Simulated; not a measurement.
# C2H4I: atomisation energy

How much energy holds C2H4I together? Aim: an atomisation energy, for C2H4I, run from a script. SMILES: C[CH]I.

All numbers are computed with the Python package of the program. Level of theory: r2SCAN/def2-SVP.

**1. The system**

Bond lengths: C1–C2 1.419 Å, C2–I3 2.002 Å, C1–H4 1.051 Å, C1–H5 1.133 Å, C1–H6 1.123 Å, C2–H7 1.084 Å. Angles: C1–C2–I3 121.3°, C1–C2–H7 121.1°, I3–C2–H7 117.6°, C2–C1–H4 111.6°, C2–C1–H5 112.3°, C2–C1–H6 116.8°, H4–C1–H5 103.7°, H4–C1–H6 106.6°, H5–C1–H6 104.7°.

The script holds or builds the structure itself.

**2. The code**

Input file tae_c2h4i.py:

```python
from collections import Counter

import dft as az


def energy(molecule, charge=0, unpaired=0):
    calc = molecule.calculation().basis(gaussian="def2-SVP").functional("r2scan")
    if charge:
        calc = calc.charge(charge)
    if unpaired:
        calc = calc.spin("collinear", total=unpaired)
    report = calc.run().report
    if report["published_state_doubts"]:
        print("  doubts:", report["published_state_doubts"])
    return report["free_energy_ev"]

geometry_ang = [
    ("C", (-0.492, 0.3915, -0.14)),
    ("C", (0.5463, -0.571, -0.0483)),
    ("I", (1.6141, -0.7907, 1.6313)),
    ("H", (-1.4132, -0.0545, -0.3771)),
    ("H", (-0.324, 1.1266, -0.985)),
    ("H", (-0.6702, 1.0326, 0.765)),
    ("H", (0.8003, -1.2025, -0.8917)),
]
c2h4i = az.Crystal.molecule()
for symbol, xyz in geometry_ang:
    c2h4i = c2h4i.atom(symbol, xyz)

unpaired = {"C": 2, "I": 1, "H": 1}
counts = Counter(site.symbol for site in c2h4i.cartesian_sites)
atom_energy = {s: energy(az.Crystal.molecule().atom(s, (0, 0, 0)), 0, unpaired[s]) for s in counts}
whole = energy(c2h4i, 0, 1)
for s, e in atom_energy.items():
    print(f"{s:2s} x{counts[s]}  {e:14.5f} eV")
print(f"C2H4I: {whole:.5f} eV")
split = sum(counts[s] * e for s, e in atom_energy.items()) - whole
print(f"atomisation energy (no zero-point term): {23.060548 * split:.1f} kcal/mol, {split / sum(counts.values()):.3f} eV an atom")
```

**3. What the engine is handed**

The engine receives this input (first run):

```yaml
crystal:
  periodic: [false, false, false]
  atoms:
    - { symbol: C, position_ang: [0.0, 0.0, 0.0] }
basis:
  gaussian:
    orbitals: def2-SVP
hamiltonian:
  xc: r2scan
magnetization:
  spin_polarized: true
  initial_magnetization: 2.0
```

**4. Launch**

The run is started by

```console
$ python tae_c2h4i.py
```

What it wrote:

```text
C  x2     -1028.24726 eV
I  x1     -8103.16166 eV
H  x4       -13.58417 eV
C2H4I: -10238.49010 eV
atomisation energy (no zero-point term): 564.9 kcal/mol, 3.500 eV an atom
```

Run time: 9 s. Hardware: 1 thread of Arm Neoverse V1, shared host; peak memory 0.22 GiB.

**5. Inputs of later runs**

The engine's inputs for the other runs:

Run 2, against run 1:

```diff
@@ -4 +4 @@
-    - { symbol: C, position_ang: [0.0, 0.0, 0.0] }
+    - { symbol: I, position_ang: [0.0, 0.0, 0.0] }
@@ -12 +12 @@
-  initial_magnetization: 2.0
+  initial_magnetization: 1.0
```

Run 3, against run 1:

```diff
@@ -4 +4 @@
-    - { symbol: C, position_ang: [0.0, 0.0, 0.0] }
+    - { symbol: H, position_ang: [0.0, 0.0, 0.0] }
@@ -12 +12 @@
-  initial_magnetization: 2.0
+  initial_magnetization: 1.0
```

Run 4, against run 1:

```diff
@@ -4 +4,7 @@
-    - { symbol: C, position_ang: [0.0, 0.0, 0.0] }
+    - { symbol: C, position_ang: [-0.492, 0.3915, -0.14] }
+    - { symbol: C, position_ang: [0.5463, -0.571, -0.0483] }
+    - { symbol: I, position_ang: [1.6141, -0.7907, 1.6313] }
+    - { symbol: H, position_ang: [-1.4132, -0.0545, -0.3771] }
+    - { symbol: H, position_ang: [-0.324, 1.1266, -0.985] }
+    - { symbol: H, position_ang: [-0.6702, 1.0326, 0.765] }
+    - { symbol: H, position_ang: [0.8003, -1.2025, -0.8917] }
@@ -12 +18 @@
-  initial_magnetization: 2.0
+  initial_magnetization: 1.0
```

**6. The engine's runs**

The 4 runs, in the order started:

| run | system | unpaired or total moment | energy (eV) | <S²> | SCF cycles | CPU time (s) |
| --- | --- | --- | --- | --- | --- | --- |
| 1 | C | 2 | -1028.2473 | 2.00 | 27 | 0.68 |
| 2 | I | 1 | -8103.1617 | 0.75 | 30 | 1.8 |
| 3 | H | 1 | -13.5842 | 0.75 | 5 | 0.28 |
| 4 | C2H4I | 1 | -10238.4901 | 0.76 | 17 | 5.7 |

Totals carry meaning only in balanced differences at one level of theory.

**7. Results**

| quantity | value |
| --- | --- |
| atomisation energy, no zero point | 564.9 kcal/mol |
| runs compared | 4 |

Zero-point motion and spin-orbit terms of the atoms are left out, and both would lower it. 564.9 kcal/mol from the electronic energies, without the zero-point term. The geometry is a force-field or estimated start, not a minimum of this method, and the basis set is short of its limit. All parts are taken at fixed geometry, without zero-point energy. def2 sets replace the cores of elements past krypton by effective core potentials. The species is open-shell (spin multiplicity 2). The spin-orbit lowering of heavy atoms is left out.
